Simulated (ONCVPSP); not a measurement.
# An ONCV potential for hafnium, from input to tests

Do these settings give a usable potential? It is generated, then checked for transferability, scattering, ghosts and hardness.

Program: ONCVPSP 4.0.1. Reference atom: LDA (Perdew-Wang 92), scalar-relativistic, spherical and spin-unpolarised. All values are calculated.

## Step 1: The atom and the settings

The settings as typed:

* element: hafnium (Hf, Z = 72)
* type: optimised norm-conserving Vanderbilt (ONCV)
* frozen core: [Kr] 4d10
* valence charge: 26
* reference configuration: 4f14 5s2 5p6 5d2 6s2
* partial waves: 5s+6s: rc 2.20 bohr, ncon 4, nbas 8, qcut 6.7 1/bohr, 2 projectors; 5p: rc 2.10 bohr, ncon 4, nbas 8, qcut 7.1 1/bohr, 3 projectors, debl 1 Ha; 5d: rc 1.80 bohr, ncon 4, nbas 9, qcut 4.7 1/bohr, 2 projectors, debl 1.8 Ha; 4f: rc 1.00 bohr, ncon 4, nbas 8, qcut 20.8 1/bohr, 2 projectors, debl 0.8 Ha
* local potential: polynomial inside 0.80 bohr (lpopt 4, dvloc0 0 Ha)
* core correction: Teter function, fcfact 2.75, rcfact 1.4

The outer shells as boxes (Hund's rule for the drawing; the calculation is spin-unpolarised):

```
[Kr] core
4d [↑↓][↑↓][↑↓][↑↓][↑↓]
4f [↑↓][↑↓][↑↓][↑↓][↑↓][↑↓][↑↓]
5s [↑↓]
5p [↑↓][↑↓][↑↓]
5d [↑ ][↑ ][  ][  ][  ]
6s [↑↓]
```

An earlier all-electron run gives the scale for the radii.

All-electron outer shells of the reference configuration (LDA (PZ), scalar-relativistic, ld1.x):

```csv
shell,level (eV),outermost node (bohr),outermost maximum (bohr)
4d,-206.47,0.23,0.47
5s,-67.17,0.55,1.01
5p,-35.71,0.60,1.16
4f,-17.03,–,0.45
6s,-5.27,1.37,2.89
5d,-2.87,0.67,1.71
6p,-1.47,1.66,4.05
```

## Step 2: Generation

Contents of Hf.dat:

```
# ATOM AND REFERENCE CONFIGURATION
# atsym  z   nc   nv     iexc    psfile
  Hf 72.00    9    5  -001012      upf
#
#   n    l    f
    1    0    2.00
    2    0    2.00
    2    1    6.00
    3    0    2.00
    3    1    6.00
    3    2   10.00
    4    0    2.00
    4    1    6.00
    4    2   10.00
    4    3   14.00
    5    0    2.00
    5    1    6.00
    5    2    2.00
    6    0    2.00
#
# PSEUDOPOTENTIAL AND OPTIMIZATION
# lmax
    3
#
#   l,   rc,      ep,       ncon, nbas, qcut
    0    2.20    0.00    4    8    6.70
    1    2.10    0.00    4    8    7.10
    2    1.80    0.00    4    9    4.70
    3    1.00    0.00    4    8   20.80
#
# LOCAL POTENTIAL
# lloc, lpopt,  rc(5),   dvloc0
    4    4    0.80    0.00
#
# VANDERBILT-KLEINMAN-BYLANDER PROJECTORs
# l, nproj, debl
    0    2    3.50
    1    3    1.00
    2    2    1.80
    3    2    0.80
#
# MODEL CORE CHARGE
# icmod, fcfact, rcfact
    3    2.75    1.40
#
# LOG DERIVATIVE ANALYSIS
# epsh1, epsh2, depsh
   -4.00    5.00    0.02
#
# OUTPUT GRID
# rlmax, drl
    6.00    0.01
#
# TEST CONFIGURATIONS
# ncnf
    4
# nvcnf
#   n    l    f
    5
    4    3   14.00
    5    0    2.00
    5    1    6.00
    5    2    2.00
    6    0    1.00
#
    5
    4    3   14.00
    5    0    2.00
    5    1    6.00
    5    2    2.00
    6    0    0.00
#
    5
    4    3   14.00
    5    0    2.00
    5    1    6.00
    5    2    1.00
    6    0    0.00
#
    5
    4    3   14.00
    5    0    2.00
    5    1    6.00
    5    2    3.00
    6    0    1.00
#
```

Run with:

```
$ oncvpsp.x < Hf.dat > Hf.out
```

Output in Hf.out (without the consistency checks and plot data):

```text
ONCVPSP  (Optimized Norm-Conservinng Vanderbilt PSeudopotential)
scalar-relativistic version 4.0.1

#   n    l    f        energy (Ha)
    1    0    2.00    -2.3972387E+03
    2    0    2.00    -4.1001500E+02
    2    1    6.00    -3.6015364E+02
    3    0    2.00    -9.3402521E+01
    3    1    6.00    -7.8509237E+01
    3    2   10.00    -6.0851989E+01
    4    0    2.00    -1.8792582E+01
    4    1    6.00    -1.3904277E+01
    4    2   10.00    -7.5874576E+00
    4    3   14.00    -6.2598151E-01
    5    0    2.00    -2.4686265E+00
    5    1    6.00    -1.3125110E+00
    5    2    2.00    -1.0547595E-01
    6    0    2.00    -1.9335534E-01

Reference configufation results
  iterations    33
  all-electron total energy (Ha)   -1.50692003D+04

Begin loop to  construct optimized pseudo wave functions
and semi-local pseudopoentials for all angular momenta

Calculating optimized projector #   1

 for l=   0

    Fraction of norm inside rc  0.988220
    Optimizing pswf for qcut=   6.69 a_B^-1,  ecut=  22.41 Ha
    Residual kinetic energy error=  2.12D-08 Ha

    Energy error per electron        Cutoff
         Ha          eV             Ha
         0.01000     0.27211        4.39
         0.00100     0.02721       11.50
         0.00010     0.00272       14.91
         0.00001     0.00027       17.38

Calculating optimized projector #   2

 for l=   0

    Fraction of norm inside rc  0.134680
    Optimizing pswf for qcut=   6.69 a_B^-1,  ecut=  22.41 Ha
    Residual kinetic energy error=  1.16D-07 Ha

    Energy error per electron        Cutoff
         Ha          eV             Ha
         0.01000     0.27211        3.80
         0.00100     0.02721       11.51
         0.00010     0.00272       15.42
         0.00001     0.00027       18.34

WARNING wellstate: negative energy specified for n= 6 l=  1
WARNING scattering state with energy  0.25000000
WARNING will be used for the first projector

   Wellstate for l =  1  n =  6
     eigenvalue =   0.2500
     asymptotic potential =   0.7500
     half-point radius =  3.6549

   Wellstate for l =  1  n =  7
     eigenvalue =   1.2500
     asymptotic potential =   1.7500
     half-point radius =  4.2216

Calculating optimized projector #   1

 for l=   1

    Fraction of norm inside rc  0.929267
    Optimizing pswf for qcut=   7.10 a_B^-1,  ecut=  25.22 Ha
    Residual kinetic energy error=  2.69D-08 Ha

    Energy error per electron        Cutoff
         Ha          eV             Ha
         0.01000     0.27211        7.85
         0.00100     0.02721       10.05
         0.00010     0.00272       11.82
         0.00001     0.00027       17.63

Calculating optimized projector #   2

 for l=   1

    Fraction of norm inside rc  0.128309
    Optimizing pswf for qcut=   7.10 a_B^-1,  ecut=  25.22 Ha
    Residual kinetic energy error=  2.43D-07 Ha

    Energy error per electron        Cutoff
         Ha          eV             Ha
         0.01000     0.27211        6.79
         0.00100     0.02721        9.13
         0.00010     0.00272       15.81
         0.00001     0.00027       20.37

Calculating optimized projector #   3

 for l=   1

    Fraction of norm inside rc  0.138522
    Optimizing pswf for qcut=   7.10 a_B^-1,  ecut=  25.22 Ha
    Residual kinetic energy error=  9.48D-07 Ha

    Energy error per electron        Cutoff
         Ha          eV             Ha
         0.01000     0.27211        7.16
         0.00100     0.02721        9.72
         0.00010     0.00272       18.38
         0.00001     0.00027       22.16

   Wellstate for l =  2  n =  7
     eigenvalue =   1.6945
     asymptotic potential =   2.1945
     half-point radius =  4.4686

Calculating optimized projector #   1

 for l=   2

    Fraction of norm inside rc  0.331045
    Optimizing pswf for qcut=   4.69 a_B^-1,  ecut=  11.02 Ha
    Residual kinetic energy error=  1.40D-03 Ha

    Energy error per electron        Cutoff
         Ha          eV             Ha
         0.01000     0.27211        8.42
         0.00100     0.02721       11.60
         0.00010     0.00272       39.49
         0.00001     0.00027       91.07

Calculating optimized projector #   2

 for l=   2

    Fraction of norm inside rc  0.105609
    Optimizing pswf for qcut=   4.69 a_B^-1,  ecut=  11.02 Ha
    Residual kinetic energy error=  3.46D-03 Ha

    Energy error per electron        Cutoff
         Ha          eV             Ha
         0.01000     0.27211        9.54
         0.00100     0.02721       12.67
         0.00010     0.00272       23.12
         0.00001     0.00027       61.53

   Wellstate for l =  3  n =  5
     eigenvalue =   0.1740
     asymptotic potential =   0.6740
     half-point radius = 14.7971

Calculating optimized projector #   1

 for l=   3

    Fraction of norm inside rc  0.846020
    Optimizing pswf for qcut=  20.80 a_B^-1,  ecut= 216.35 Ha
    Residual kinetic energy error=  1.76D-07 Ha

    Energy error per electron        Cutoff
         Ha          eV             Ha
         0.01000     0.27211      140.10
         0.00100     0.02721      160.49
         0.00010     0.00272      177.14
         0.00001     0.00027      191.01

Calculating optimized projector #   2

 for l=   3

    Fraction of norm inside rc  0.000522
    Optimizing pswf for qcut=  20.80 a_B^-1,  ecut= 216.35 Ha
    Residual kinetic energy error=  3.76D-11 Ha

    Energy error per electron        Cutoff
         Ha          eV             Ha
         0.01000     0.27211       32.94
         0.00100     0.02721       82.34
         0.00010     0.00272      115.01
         0.00001     0.00027      140.72

Construct Vanderbilt / Kleinmman-Bylander projectors

B matrix Hermiticity error, ll=   0
   1   2    2.5936E-04

  Orthonormal projector coefficients  1.6889E+01  1.5291E+00

B matrix Hermiticity error, ll=   1
   1   2    1.9853E-04
   1   3   -3.0193E-04
   2   3    6.3465E-05

  Orthonormal projector coefficients  1.5757E+01  2.4618E+00  2.5764E-01

B matrix Hermiticity error, ll=   2
   1   2   -1.2936E-04

  Orthonormal projector coefficients  9.9311E+00  1.5072E+00

B matrix Hermiticity error, ll=   3
   1   2    2.0485E-05

  Orthonormal projector coefficients -3.5167E+01 -9.3210E+00

Model core correction analysis
  based on d2Exc/dn_idn_j

d2excae - all-electron derivatives

   -2.209469D-02   -1.154350D-02   -8.496413D-03   -2.676478D-03
   -9.755201D-04
   -1.154337D-02   -2.479124D-02   -2.200522D-02   -8.531348D-03
   -1.872998D-03
   -8.496315D-03   -2.200520D-02   -2.236107D-02   -1.188134D-02
   -3.375165D-03
   -2.676441D-03   -8.531351D-03   -1.188127D-02   -1.655318D-02
   -1.491457D-02
   -9.754960D-04   -1.872970D-03   -3.374955D-03   -1.491173D-02
   -2.262425D-02

d2excps - pseudofunction derivatives with no core correction

   -4.234932D-02   -2.120205D-02   -1.250294D-02   -2.943859D-03
   -1.678219D-03
   -2.120212D-02   -2.413935D-02   -2.121905D-02   -8.298838D-03
   -1.937898D-03
   -1.250291D-02   -2.121896D-02   -2.279970D-02   -1.223357D-02
   -3.362812D-03
   -2.943829D-03   -8.298809D-03   -1.223350D-02   -1.685169D-02
   -1.491198D-02
   -1.678212D-03   -1.937883D-03   -3.362601D-03   -1.490914D-02
   -2.263352D-02

rms 2nd derivative error    5.029403E-03

rmatch, rhocmatch    0.6558   55.5717

Teter function model core charge with specified parameters

d2excps - pseudofunction derivatives with core correction

   -3.186211D-02   -1.689930D-02   -1.065978D-02   -2.738270D-03
   -1.339664D-03
   -1.689927D-02   -2.099664D-02   -1.970388D-02   -8.064818D-03
   -1.709289D-03
   -1.065971D-02   -1.970376D-02   -2.179803D-02   -1.205612D-02
   -3.268055D-03
   -2.738233D-03   -8.064778D-03   -1.205604D-02   -1.681460D-02
   -1.489904D-02
   -1.339644D-03   -1.709251D-03   -3.267843D-03   -1.489620D-02
   -2.261571D-02

rms 2nd derivative error    2.744862E-03

Pseudoatom total energy -303.543580

Diagnostic tests using Vanderbilt-Kleinman-Bylander pseudopotentials
  1 or more projectors used as specified by nproj input data

   l    rcore       rmatch      e in        delta e   norm test  slope test

   0   2.2088218   2.2758864  -2.4686265   0.0000110   1.0006259   1.0006097
   0   2.2088218   2.2758864  -0.1933553   0.0000008   1.0000185   1.0000127

   1   2.1056046   2.1695353  -1.3125110   0.0000003   1.0001382   1.0001396
   1   2.1056046   2.1695353   0.2500000   0.0000093   1.0002230   1.0002230
   1   2.1056046   2.1695353   1.2500000   0.0000238   1.0002139   1.0002139

   2   1.8023093   1.8570313  -0.1054760   0.0000036   1.0000466   1.0000645
   2   1.8023093   1.8570313   1.6945240   0.0000051   1.0003022   1.0003022

   3   1.0028298   1.0332779  -0.6259815  -0.0000051   1.0004723   1.0004614
   3   1.0028298   1.0332779   0.1740185  -0.0000234   1.0006703   1.0006703

 Testing for bound ghosts
   n   l    E NL Schr. Eq   E Basis Diag.   E Cutoff

       0                       -2.712256     54.47  WARNING - GHOST(-)
   1   0       -2.468616       -2.468523     54.47
   2   0       -0.193355       -0.180611     54.47

   2   1       -1.312511       -1.312498     89.51

   3   2       -0.105472       -0.089590    136.10

   4   3       -0.625987       -0.623729    386.92

 Testing for highly-localized positive-energy ghosts
       l    <radius>/rc     E Basis Diag.   E Cutoff

       1        0.678174        9.051007     89.51  WARNING - GHOST(+)

Test configuration 0

   n   l     f        eae           eps        diff
   1   0  2.0000-2397.23871412
   2   0  2.0000 -410.01499854
   2   1  6.0000 -360.15364332
   3   0  2.0000  -93.40252143
   3   1  6.0000  -78.50923698
   3   2 10.0000  -60.85198854
   4   0  2.0000  -18.79258160
   4   1  6.0000  -13.90427688
   4   2 10.0000   -7.58745763
   4   3 14.0000   -0.62598151   -0.62598657   -5.06D-06
   5   0  2.0000   -2.46862654   -2.46861556    1.10D-05
   5   1  6.0000   -1.31251104   -1.31251072    3.14D-07
   5   2  2.0000   -0.10547595   -0.10547239    3.56D-06
   6   0  2.0000   -0.19335534   -0.19335454    7.94D-07

    Total energies and differences
      AE_ref= -1.50692003D+04  AE_tst= -1.50692003D+04  dif=  0.00D+00
      PS_ref= -3.03543580D+02  PS_tst= -3.03543580D+02  dif= -1.19D-10
      PSP excitation error=  1.19D-10

Test configuration 1

   n   l     f        eae           eps        diff
   1   0  2.0000-2397.49894678
   2   0  2.0000 -410.27367216
   2   1  6.0000 -360.41238889
   3   0  2.0000  -93.66109344
   3   1  6.0000  -78.76781278
   3   2 10.0000  -61.11048953
   4   0  2.0000  -19.05122251
   4   1  6.0000  -14.16291544
   4   2 10.0000   -7.84603645
   4   3 14.0000   -0.88443182   -0.88821012   -3.78D-03
   5   0  2.0000   -2.72694680   -2.72768949   -7.43D-04
   5   1  6.0000   -1.57080009   -1.57045891    3.41D-04
   5   2  2.0000   -0.34843215   -0.34816041    2.72D-04
   6   0  1.0000   -0.41357886   -0.41372134   -1.42D-04

    Total energies and differences
      AE_ref= -1.50692003D+04  AE_tst= -1.50688993D+04  dif=  3.01D-01
      PS_ref= -3.03543580D+02  PS_tst= -3.03242404D+02  dif=  3.01D-01
      PSP excitation error= -1.73D-04

Test configuration 2

   n   l     f        eae           eps        diff
   1   0  2.0000-2397.80308824
   2   0  2.0000 -410.57562297
   2   1  6.0000 -360.71445495
   3   0  2.0000  -93.96246474
   3   1  6.0000  -79.06919399
   3   2 10.0000  -61.41182930
   4   0  2.0000  -19.35275809
   4   1  6.0000  -14.46448784
   4   2 10.0000   -8.14757708
   4   3 14.0000   -1.18567595   -1.19318462   -7.51D-03
   5   0  2.0000   -3.02779201   -3.02919743   -1.41D-03
   5   1  6.0000   -1.87036714   -1.86972984    6.37D-04
   5   2  2.0000   -0.62529292   -0.62469753    5.95D-04

    Total energies and differences
      AE_ref= -1.50692003D+04  AE_tst= -1.50683666D+04  dif=  8.34D-01
      PS_ref= -3.03543580D+02  PS_tst= -3.02709316D+02  dif=  8.34D-01
      PSP excitation error= -5.74D-04

Test configuration 3

psatom: WARNING lschvkbb convergence error n,l,iter=   3   2   4
ea(ii),et,emin,emax -1.147636E-01 -1.262400E-01 -1.262400E-01 -1.262400E-01
run_config: WARNING for fully non-local PS atom, stg. 1
 WARNING no output for configuration 4

Test configuration 4

   n   l     f        eae           eps        diff
   1   0  2.0000-2397.19093220
   2   0  2.0000 -409.96442287
   2   1  6.0000 -360.10317171
   3   0  2.0000  -93.35275229
   3   1  6.0000  -78.45946364
   3   2 10.0000  -60.80193810
   4   0  2.0000  -18.74244452
   4   1  6.0000  -13.85397973
   4   2 10.0000   -7.53684458
   4   3 14.0000   -0.57524389   -0.58274392   -7.50D-03
   5   0  2.0000   -2.41721612   -2.41924355   -2.03D-03
   5   1  6.0000   -1.26473397   -1.26452290    2.11D-04
   5   2  3.0000   -0.07910086   -0.07890127    2.00D-04
   6   0  1.0000   -0.18031983   -0.18070608   -3.86D-04

    Total energies and differences
      AE_ref= -1.50692003D+04  AE_tst= -1.50691054D+04  dif=  9.49D-02
      PS_ref= -3.03543580D+02  PS_tst= -3.03448215D+02  dif=  9.54D-02
      PSP excitation error= -4.87D-04
```

Wall time 6.1 s (1 thread of AMD EPYC 9R45, shared host).

The projector energies used in the p channel were -1.313, 0.250, 1.250 Ha; the program set a typed value aside.

All-electron and pseudo partial waves u(r) = r·R(r), from the program's wave files:

| r (bohr) | 5p AE | 5p PS | 5d AE | 5d PS |
| --- | --- | --- | --- | --- |
| 0.110 | 0.2131 | 0.0228 | 0.1765 | 0.0012 |
| 0.220 | 0.1040 | 0.0886 | -0.0009 | 0.0093 |
| 0.330 | -0.4242 | 0.1905 | -0.2275 | 0.0290 |
| 0.440 | -0.4680 | 0.3179 | -0.2645 | 0.0635 |
| 0.550 | -0.1651 | 0.4581 | -0.1640 | 0.1147 |
| 0.660 | 0.2223 | 0.5974 | -0.0096 | 0.1817 |
| 0.770 | 0.5560 | 0.7233 | 0.1490 | 0.2598 |
| 0.880 | 0.7914 | 0.8255 | 0.2892 | 0.3421 |
| 0.990 | 0.9300 | 0.8973 | 0.4039 | 0.4233 |
| 1.100 | 0.9899 | 0.9355 | 0.4926 | 0.4989 |
| 1.210 | 0.9920 | 0.9409 | 0.5581 | 0.5635 |
| 1.320 | 0.9553 | 0.9173 | 0.6041 | 0.6109 |
| 1.430 | 0.8945 | 0.8706 | 0.6342 | 0.6397 |
| 1.540 | 0.8205 | 0.8077 | 0.6515 | 0.6539 |
| 1.650 | 0.7411 | 0.7354 | 0.6589 | 0.6593 |
| 1.760 | 0.6614 | 0.6594 | 0.6587 | 0.6587 |
| 1.870 | 0.5848 | 0.5843 | 0.6527 | 0.6526 |
| 1.980 | 0.5133 | 0.5131 | 0.6422 | 0.6422 |
| 2.090 | 0.4477 | 0.4477 | 0.6286 | 0.6286 |
| 2.200 | 0.3886 | 0.3886 | 0.6126 | 0.6126 |
| 2.310 | 0.3360 | 0.3359 | 0.5951 | 0.5950 |
| 2.420 | 0.2895 | 0.2894 | 0.5764 | 0.5764 |
| 2.530 | 0.2487 | 0.2486 | 0.5571 | 0.5571 |
| 2.640 | 0.2131 | 0.2131 | 0.5374 | 0.5374 |
| 2.750 | 0.1823 | 0.1822 | 0.5176 | 0.5176 |
| 2.860 | 0.1556 | 0.1556 | 0.4979 | 0.4979 |

Densities times 4π (e/bohr³); a dash where the program caps the true core:

| r (bohr) | pseudo valence | true core | model core |
| --- | --- | --- | --- |
| 0.110 | 5.35 | – | 146 |
| 0.330 | 93.71 | 379.1 | 101.1 |
| 0.550 | 97.6 | 127.7 | 47.04 |
| 0.770 | 30.53 | 20.42 | 13.7 |
| 0.990 | 14.06 | 2.688 | 2.108 |
| 1.210 | 7.523 | 0.3497 | 0.09661 |
| 1.430 | 4.041 | 0.04692 | 0.001294 |
| 1.650 | 2.124 | 0.006516 | 0.001554 |
| 1.870 | 1.138 | 0.000931 | 2.044e-05 |
| 2.090 | 0.6529 | 0.0001364 | 0.0001067 |
| 2.310 | 0.4102 | 2.038e-05 | 4.404e-07 |
| 2.530 | 0.2797 | 3.122e-06 | 1.358e-05 |
| 2.750 | 0.2022 | 5e-07 | 3.676e-08 |

## Step 3: Transferability, from the output's test configurations

1 test gave no usable energy difference (4f14 5s2 5p6 5d1 6s0).

Excitation and ionisation energies from 4f14 5s2 5p6 5d2 6s2, with the error of the potential.

```csv
valence configuration,charge,ΔE all-electron (eV),error AE − PS (meV)
4f14 5s2 5p6 5d2 6s1,+1,8.191,-4.7
4f14 5s2 5p6 5d2 6s0,+2,22.686,-16
4f14 5s2 5p6 5d3 6s1,0,2.582,-13
```

## Step 4: Logarithmic derivatives

Taken from the files of the generation run. The phase is arctan(r·R′/R) of the radial function R, unwrapped, with energies in Ha. A pole is an energy at which the radial function vanishes at the test radius. The pseudo phase is shifted by a multiple of π to meet the all-electron one at the reference energy. Levels narrower than the energy grid can be missing from the poles. The last column is the largest difference on the grid between −0.5 and +0.5 Ha.

| channel | radius (bohr) | reference (Ha) | poles AE | poles PS | window around the reference with phases within 0.05 rad (Ha) | largest difference near zero (rad) |
| --- | --- | --- | --- | --- | --- | --- |
| s | 2.24 | -0.19 | -2.39, 2.65 | -2.70, -2.39, 2.64 | -2.7 to 4.8 | 0.000 |
| p | 2.13 | -1.31 | -1.01, 4.45 | -1.01, 4.45 | the whole range | 0.000 |
| d | 1.82 | -0.11 | 1.65 | 1.65 | below 4.5 | 0.000 |
| f | 1.01 | -0.63 | 0.56 | 0.56 | the whole range | 0.000 |

Phases (rad) along the scan:

| E (Ha) | s AE | s PS | f AE | f PS |
| --- | --- | --- | --- | --- |
| -3.98 | 1.342 | 4.484 | 1.006 | 1.006 |
| -3.50 | 1.306 | 4.447 | 0.924 | 0.924 |
| -3.02 | 1.223 | 4.364 | 0.803 | 0.803 |
| -2.54 | -0.875 | -0.873 | 0.605 | 0.605 |
| -2.06 | -1.769 | -1.769 | 0.256 | 0.256 |
| -1.58 | -1.881 | -1.881 | -0.298 | -0.298 |
| -1.10 | -2.012 | -2.012 | -0.847 | -0.847 |
| -0.62 | -2.273 | -2.273 | -1.194 | -1.194 |
| -0.14 | -2.995 | -2.995 | -1.395 | -1.395 |
| 0.34 | -3.980 | -3.980 | -1.525 | -1.525 |
| 0.82 | -4.370 | -4.370 | -1.618 | -1.618 |
| 1.30 | -4.529 | -4.529 | -1.692 | -1.692 |
| 1.78 | -4.616 | -4.616 | -1.758 | -1.758 |
| 2.26 | -4.674 | -4.675 | -1.820 | -1.820 |
| 2.74 | -4.721 | -4.722 | -1.884 | -1.884 |
| 3.22 | -4.763 | -4.766 | -1.953 | -1.953 |
| 3.70 | -4.810 | -4.815 | -2.034 | -2.033 |
| 4.18 | -4.869 | -4.883 | -2.132 | -2.131 |
| 4.66 | -4.967 | -5.005 | -2.256 | -2.254 |

## Step 5: Plane-wave cutoff and ghosts

From the same output: the cutoffs (Ha) at which the residual kinetic energy of the hardest occupied pseudo-wave falls to 1 and 0.1 mHa per electron are 160 Ha and 177 Ha.

The program's own ghost test: GHOST(-) flagged for s at -73.8 eV; GHOST(+) flagged for p at 246.3 eV.

Cutoff (Ha) at which the first wave of each channel reaches a given error (Ha per electron):

| error | s | p | d | f |
| --- | --- | --- | --- | --- |
| 1.0e-02 | 4.4 | 7.8 | 8.4 | 140.1 |
| 3.2e-03 | 9.0 | 8.9 | 9.9 | 150.8 |
| 1.0e-03 | 11.5 | 10.0 | 11.6 | 160.5 |
| 3.2e-04 | 13.3 | 10.9 | 18.9 | 169.3 |
| 1.0e-04 | 14.9 | 11.8 | 39.5 | 177.1 |
| 3.2e-05 | 16.1 | 13.7 | 81.6 | 184.3 |
| 1.0e-05 | 17.4 | 17.6 | 91.1 | 191.0 |

## Step 6: Outcome

| quantity | value |
| --- | --- |
| cutoffs for 1 and 0.1 mHa per electron, occupied waves | 160 Ha and 177 Ha |
| bound ghosts | s at -73.80 eV |
| GHOST(+) flags | p at 246 eV |
| largest test error (AE − PS) | -16 meV, for 4f14 5s2 5p6 5d2 6s0 (1 test unsolved) |
| largest phase difference near zero energy, channels read | 0.000 rad |
| rms error of d²Exc/dn², without and with the model core | 5.03 and 2.74 mHa |
| projector energies reset by the program | p: -1.313, 0.250, 1.250 Ha |

**Reading.** A bound ghost (s) makes it unfit for use: electrons can fall into a state that the atom doesn't have. By total energies transferability is good where solved: the largest error is 16 meV on 22.7 eV, for 4f14 5s2 5p6 5d2 6s0. Atomic tests can pass in spite of a ghost, since they solve only for the levels asked. Of the tests 1 gave no usable energy difference, which is a warning in itself. It counts as very hard, with 160 Ha needed at the looser tolerance. At the looser tolerance the 4f wave is the slowest; 5d needs 12 Ha. Near zero energy the phases of the channels with partial waves agree within 0.001 rad. The pseudo curves have a pole with no partner nearby in the atom's: s at -2.70 Ha. The program also flags highly localised states, GHOST(+) (p). All of this concerns the isolated atom, not yet a solid.
